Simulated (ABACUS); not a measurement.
# NiMoIrPdW (P-3m1) in ABACUS: single point with PBE

Aim: the single point of NiMoIrPdW with PBE.

Program: ABACUS 3.10.1. These are calculated values, not measurements. Logs are shortened: lines on timing, memory, paths and dates and some standing lists are left out, and cuts for length are marked.

### 1 The undisturbed crystal

The structure is trigonal, space group P-3m1 (No. 164). The conventional cell has a = 2.771 Å, b = 2.771 Å, c = 22.020 Å, α = 90.00°, β = 90.00°, γ = 120.00°. Ir (site symmetry 3m) is surrounded by 3 Mo at 2.76 Å and 3 W at 2.77 Å and 6 Ir at 2.77 Å. Around W (site symmetry 3m) lie 3 Ir at 2.77 Å and 9 W at 2.77 to 2.93 Å. Pd (site symmetry 3m) is surrounded by 3 Ni at 2.65 Å and 9 Pd at 2.77 to 2.84 Å. Mo (site symmetry 3m) has 3 Ni at 2.55 Å and 3 Ir at 2.76 Å and 6 Mo at 2.77 Å as nearest neighbours. Around Ni (site symmetry 3m) lie 3 Mo at 2.55 Å and 3 Pd at 2.65 Å and 6 Ni at 2.77 Å.

The cell was built by a generator and needn't be a form met in nature.

### 2 Single point, PBE, collinear spin, ferromagnetic start (cell strained by -0.06 along c)

The input, run_abacus.py:

```python
"""ABACUS run from a structure file: ASE reads it, the script writes STRU, KPT and INPUT."""
import re
import subprocess
from ase.io import read
from ase.units import Bohr

atoms = read("NiMoIrPdW.cif")
atoms = atoms[(-atoms.numbers).argsort(kind="stable")]  # ABACUS lists atoms element by element
pseudo = {'Ir': 'Ir.upf', 'W': 'W.upf', 'Pd': 'Pd.upf', 'Mo': 'Mo.upf', 'Ni': 'Ni.upf'}
orbital = {'Ir': 'Ir_confined-atom_7au_3s2p2d1f.orb', 'W': 'W_confined-atom_7au_3s2p2d1f.orb', 'Pd': 'Pd_confined-atom_7au_3s2p2d1f.orb', 'Mo': 'Mo_confined-atom_7au_3s2p2d1f.orb', 'Ni': 'Ni_confined-atom_7au_3s2p2d1f.orb'}
magmoms = [0.6, 0.6, 0.0, 0.0, 0.0, 0.0, 1.0, 1.0, 1.0, 1.0]
kmesh = [8, 8, 1]
params = {
    'suffix': 'NiMoIrPdW',
    'calculation': 'scf',
    'basis_type': 'lcao',
    'pseudo_dir': './',
    'orbital_dir': './',
    'symmetry': 1,
    'dft_functional': 'pbe',
    'ecutwfc': 100,
    'pseudo_rcut': 7,
    'nspin': 2,
    'nbands': 101,
    'ks_solver': 'genelpa',
    'smearing_method': 'fd',
    'smearing_sigma': 0.00367493,
    'scf_thr': 1e-07,
    'scf_nmax': 100,
    'mixing_type': 'broyden',
    'mixing_beta': 0.4,
    'cal_force': 1,
    'cal_stress': 1,
    'out_mul': 1,
}

symbols = atoms.get_chemical_symbols()
elements = list(dict.fromkeys(symbols))
lines = ["ATOMIC_SPECIES"] + [f"{e} {atoms.get_masses()[symbols.index(e)]:.4f} {pseudo[e]}" for e in elements]
if orbital:
    lines += ["", "NUMERICAL_ORBITAL"] + [orbital[e] for e in elements]
lines += ["", "LATTICE_CONSTANT", f"{1 / Bohr:.10f}", "", "LATTICE_VECTORS"]
lines += [" ".join(f"{x:.10f}" for x in v) for v in atoms.cell]
lines += ["", "ATOMIC_POSITIONS", "Direct"]
for e in elements:
    lines += ["", e, "0.0", str(symbols.count(e))]
    for i, p in enumerate(atoms.get_scaled_positions(wrap=False)):
        if symbols[i] == e:
            mag = "" if magmoms is None else " mag " + " ".join(str(x) for x in (magmoms[i] if isinstance(magmoms[i], list) else [magmoms[i]]))
            lines.append(" ".join(f"{x:.10f}" for x in p) + " 1 1 1" + mag)
open("STRU", "w").write("\n".join(lines) + "\n")
open("KPT", "w").write("K_POINTS\n0\nGamma\n%d %d %d 0 0 0\n" % tuple(kmesh))
open("INPUT", "w").write("INPUT_PARAMETERS\n" + "".join(f"{k:<20s}{v}\n" for k, v in params.items()))

done = subprocess.run(['mpirun', '-np', '4', 'abacus'])
if done.returncode:
    raise SystemExit(done.returncode)
log = open("OUT.NiMoIrPdW/running_scf.log").read()
print("final energy (eV):", re.findall(r"FINAL_ETOT_IS (\S+)", log))
```

The input, NiMoIrPdW.cif:

```cif
data_NiMoIrPdW
_cell_length_a 2.77085000
_cell_length_b 2.77085554
_cell_length_c 20.69843340
_cell_angle_alpha 90.00000000
_cell_angle_beta 90.00000000
_cell_angle_gamma 120.00005325
_space_group_name_H-M_alt 'P1'
_space_group_name_Hall 'P 1'
_space_group_IT_number 1
loop_
_space_group_symop_operation_xyz
'x,y,z'
loop_
_atom_site_label
_atom_site_type_symbol
_atom_site_symmetry_multiplicity
_atom_site_Wyckoff_symbol
_atom_site_fract_x
_atom_site_fract_y
_atom_site_fract_z
_atom_site_occupancy
Ni1 Ni 1 a 0.3333300000 0.6666700000 0.8508100000 1
Ni2 Ni 1 a 0.6666700000 0.3333300000 0.1491900000 1
Mo1 Mo 1 a 0.6666700000 0.3333300000 0.7605900000 1
Mo2 Mo 1 a 0.3333300000 0.6666700000 0.2394100000 1
Pd1 Pd 1 a 0.3333300000 0.6666700000 0.0532900000 1
Pd2 Pd 1 a 0.6666700000 0.3333300000 0.9467100000 1
Ir1 Ir 1 a 0.3333300000 0.6666700000 0.6582700000 1
Ir2 Ir 1 a 0.6666700000 0.3333300000 0.3417300000 1
W1 W 1 a 0.3333300000 0.6666700000 0.4441800000 1
W2 W 1 a 0.6666700000 0.3333300000 0.5558200000 1
```

Potentials or basis: PseudoDojo NC SR 0.4.1 PBE standard, DZP LCAO (the cutoffs set its grid).

Started as:

```
> OMP_NUM_THREADS=1 python run_abacus.py > log
```

running log:

```text
ABACUS v3.10.1

               Atomic-orbital Based Ab-initio Computation at UStc

 ------------------------------------------------------------------------------------

 READING GENERAL INFORMATION
                           global_out_dir = OUT.NiMoIrPdW/
                           global_in_card = INPUT
                               pseudo_dir = ./
                              orbital_dir = ./
                                    DSIZE = 4
                                    GSIZE = 1

 READING UNITCELL INFORMATION
                                    ntype = 5
                  lattice constant (Bohr) = 1.88973
              lattice constant (Angstrom) = 1

 READING ATOM TYPE 1
                               atom label = Ir
                      L=0, number of zeta = 3
                      L=1, number of zeta = 2
                      L=2, number of zeta = 2
                      L=3, number of zeta = 1
             number of atom for this type = 2
               magnetization of element 1 = 0.6

 READING ATOM TYPE 2
                               atom label = W
                      L=0, number of zeta = 3
                      L=1, number of zeta = 2
                      L=2, number of zeta = 2
                      L=3, number of zeta = 1
             number of atom for this type = 2
               magnetization of element 2 = 0

 READING ATOM TYPE 3
                               atom label = Pd
                      L=0, number of zeta = 3
                      L=1, number of zeta = 2
                      L=2, number of zeta = 2
                      L=3, number of zeta = 1
             number of atom for this type = 2
               magnetization of element 3 = 0

 READING ATOM TYPE 4
                               atom label = Mo
                      L=0, number of zeta = 3
                      L=1, number of zeta = 2
                      L=2, number of zeta = 2
                      L=3, number of zeta = 1
             number of atom for this type = 2
               magnetization of element 4 = 1

 READING ATOM TYPE 5
                               atom label = Ni
                      L=0, number of zeta = 3
                      L=1, number of zeta = 2
                      L=2, number of zeta = 2
                      L=3, number of zeta = 1
             number of atom for this type = 2
               magnetization of element 5 = 1

                        TOTAL ATOM NUMBER = 10
DIRECT COORDINATES
    atom                   x                   y                   z     mag                  vx                  vy                  vz
taud_Ir1            0.3333300000        0.6666700000        0.6582700000  0.6000        0.0000000000        0.0000000000        0.0000000000
taud_Ir2            0.6666700000        0.3333300000        0.3417300000  0.6000        0.0000000000        0.0000000000        0.0000000000
taud_W1            0.3333300000        0.6666700000        0.4441800000  0.0000        0.0000000000        0.0000000000        0.0000000000
taud_W2            0.6666700000        0.3333300000        0.5558200000  0.0000        0.0000000000        0.0000000000        0.0000000000
taud_Pd1            0.3333300000        0.6666700000        0.0532900000  0.0000        0.0000000000        0.0000000000        0.0000000000
taud_Pd2            0.6666700000        0.3333300000        0.9467100000  0.0000        0.0000000000        0.0000000000        0.0000000000
taud_Mo1            0.6666700000        0.3333300000        0.7605900000  1.0000        0.0000000000        0.0000000000        0.0000000000
taud_Mo2            0.3333300000        0.6666700000        0.2394100000  1.0000        0.0000000000        0.0000000000        0.0000000000
taud_Ni1            0.3333300000        0.6666700000        0.8508100000  1.0000        0.0000000000        0.0000000000        0.0000000000
taud_Ni2            0.6666700000        0.3333300000        0.1491900000  1.0000        0.0000000000        0.0000000000        0.0000000000

                          Volume (Bohr^3) = 928.734
                             Volume (A^3) = 137.624

 Lattice vectors: (Cartesian coordinate: in unit of a_0)
             +2.77085                  +0                  +0
             -1.38543            +2.39963                  +0
                   +0                  +0            +20.6984
 Reciprocal vectors: (Cartesian coordinate: in unit of 2 pi/a_0)
              +0.3609           +0.208366                  -0
                   -0           +0.416731                  -0
[... 278 lines left out ...]
 max number of nonlocal projetors among all species is 8

 -------------------------------------------
 SELF-CONSISTENT
 -------------------------------------------

 SETUP SEARCHING RADIUS FOR PROGRAM TO SEARCH ADJACENT ATOMS
                  longest orb rcut (Bohr) = 7
   longest nonlocal projector rcut (Bohr) = 2.3
                     search radius (Bohr) = 18.6
              searching radius is (Bohr)) = 18.6
         searching radius unit is (Bohr)) = 1.89
                         PeriodicBoundary = 1
                        Radius(unit:lat0) = 9.84
                                   glayer = [ 6, 6, 2 ]
                             glayer_minus = [ 5, 5, 1 ]

Find the coordinate range of the input atom(unit:lat0).
                                  min_tau = [ -20.8, -11.2, -19.6 ]
                                  max_tau = [ 22.2, 13.6, 40.3 ]
                                BoxNumber = [ 11, 11, 3 ]

 SETUP EXTENDED REAL SPACE GRID FOR GRID INTEGRATION
                          real space grid = [ 36, 36, 250 ]
                 big cell numbers in grid = [ 9, 9, 50 ]
             meshcell numbers in big cell = [ 4, 4, 5 ]
                        extended fft grid = [ 14, 14, 9 ]
                dimension of extened grid = [ 38, 38, 69 ]
                            UnitCellTotal = 75
              Atom number in sub-FFT-grid = 6
    Local orbitals number in sub-FFT-grid = 156
                                ParaV.nnr = 316706

                                 init_chg = atomic

 LCAO ALGORITHM --------------- ION=   1  ELEC=   1--------------------------------
          total magnetism (Bohr mag/cell) = 0.706113
       absolute magnetism (Bohr mag/cell) = 0.854111
                        nelec for spin up = 81.3531
                      nelec for spin down = 80.6469
[... 136 lines left out ...]
 Density error is 0.142748098732
----------------------------------------------------------
     Energy           Rydberg                 eV
----------------------------------------------------------
 E_KohnSham     -2273.2821663141     -30929.5906236558
 E_Harris       -1831.7028950137     -24921.5964152819
 E_Fermi        1.8321948600         24.9282899421
----------------------------------------------------------

[... 56 further cycles ...]
 LCAO ALGORITHM --------------- ION=   1  ELEC=  67--------------------------------
          total magnetism (Bohr mag/cell) = -2.92826e-06
       absolute magnetism (Bohr mag/cell) = 3.21591e-06
                        nelec for spin up = 81
                      nelec for spin down = 81
[... 136 lines left out ...]
 Density error is 7.97089843898e-08
----------------------------------------------------------
     Energy           Rydberg                 eV
----------------------------------------------------------
 E_KohnSham     -2258.1538438579     -30723.7592370698
 E_KS(sigma->0) -2258.1501382638     -30723.7088198756
 E_Harris       -2258.1537853421     -30723.7584409213
 E_band         -79.6170031927       -1083.2449011046
 E_one_elec     -967.0832194000      -13157.8422240241
 E_Hartree      599.0149143084       8150.0160215753
 E_xc           -366.0820252611      -4980.8014789306
 E_Ewald        -1523.9961023170     -20735.0307213021
 E_entropy(-TS) -0.0074111882        -0.1008343883
 E_descf        0.0000000000         0.0000000000
 E_exx          0.0000000000         0.0000000000
 E_Fermi        1.6541255306         22.5055324236
----------------------------------------------------------

 charge density convergence is achieved
 final etot is -30723.759237 eV
 EFERMI = 22.505532424 eV

 STATE ENERGY(eV) AND OCCUPATIONS    NSPIN == 2
SPIN UP :
 1/34 kpoint (Cartesian) = 0.0000 0.0000 0.0000 (3939 pws)
       1       -80.6770      0.0156250
       2       -80.6770      0.0156250
       3       -70.1078      0.0156250
       4       -70.1078      0.0156250
       5       -61.6230      0.0156250
       6       -61.5918      0.0156250
[... 608 lines left out ...]
     100        28.1107    6.43520e-51
     101        32.5011    4.72585e-89

[... levels at 62 further k points ...]

-------------------------------------------------
 Total Magnetism (uB)
-------------------------------------------------
                        Ir1        -0.0000000008
                        Ir2        -0.0000000009
                         W1        -0.0000000030
                         W2        -0.0000000027
                        Pd1        -0.0000000219
                        Pd2        -0.0000000208
                        Mo1        -0.0000000004
                        Mo2        -0.0000000004
                        Ni1        -0.0000000149
                        Ni2        -0.0000000227
-------------------------------------------------

 correction force for each atom along direction 1 is -2.49892e-12
 correction force for each atom along direction 2 is 1.10192e-12
 correction force for each atom along direction 3 is -7.67165e-06
------------------------------------------------------------------------------------------
 TOTAL-FORCE (eV/Angstrom)
------------------------------------------------------------------------------------------
                       Ir1         0.0002169068        -0.0001124234         0.0995680857
                       Ir2        -0.0002169044         0.0001124221        -0.0959435937
                        W1         0.0001109507        -0.0000465023         0.1169297898
                        W2        -0.0001109507         0.0000465023        -0.1128461963
                       Pd1         0.0000687949        -0.0000292516         0.0429928685
                       Pd2        -0.0000687946         0.0000292515        -0.0481359683
                       Mo1        -0.0001964512         0.0000965026         0.4715046035
                       Mo2         0.0001964466        -0.0000965001        -0.4709509332
                       Ni1         0.0001286178        -0.0000586128         0.5385722554
                       Ni2        -0.0001286159         0.0000586117        -0.5416909114
------------------------------------------------------------------------------------------

----------------------------------------------------------------
 TOTAL-STRESS (KBAR)
----------------------------------------------------------------
       140.5072474836         0.0099932554         0.0035276294
         0.0099932554       140.5159457536        -0.0021240919
         0.0035276294        -0.0021240919       329.1835414249
----------------------------------------------------------------
 TOTAL-PRESSURE: 203.402245 KBAR

 --------------------------------------------
 !FINAL_ETOT_IS -30723.7592370698002924 eV
 --------------------------------------------
```

Run time: 13 min. Hardware: 4 MPI ranks of AMD EPYC 7R43 (Zen 3), shared host; peak memory 2 GiB.

Results:

```
Free energy            : -30723.7592 eV
Pressure               : 20.3 GPa
Largest force          : 0.542 eV/Å
Band gap on the k mesh : none (metal or under the smearing width)
Net moment             : 0.00 μB per cell
Absolute moment        : 0.00 μB per cell
Mulliken charges       : Ir -0.22; W +0.16; Pd +0.07; Mo +0.20; Ni -0.20 e
```

Forces on the atoms (eV/Å):
```
Ir   0.000  0.000  0.100
Ir   0.000  0.000 -0.096
W    0.000  0.000  0.117
W    0.000  0.000 -0.113
Pd   0.000  0.000  0.043
Pd   0.000  0.000 -0.048
Mo   0.000  0.000  0.472
Mo   0.000  0.000 -0.471
Ni   0.000  0.000  0.539
Ni   0.000  0.000 -0.542
```

Stress tensor (GPa, compression positive):
```
14.05  0.00  0.00
 0.00 14.05  0.00
 0.00  0.00 32.92
```

Caveat: the atomic orbitals were generated for these runs and aren't a published set; Mulliken charges move with the basis; this set's palladium file may shift the pressure by some GPa; the basis of atomic orbitals isn't converged, which shifts pressures, moduli and gaps. Spin-orbit coupling is left out, which matters for the levels of Ir, W.
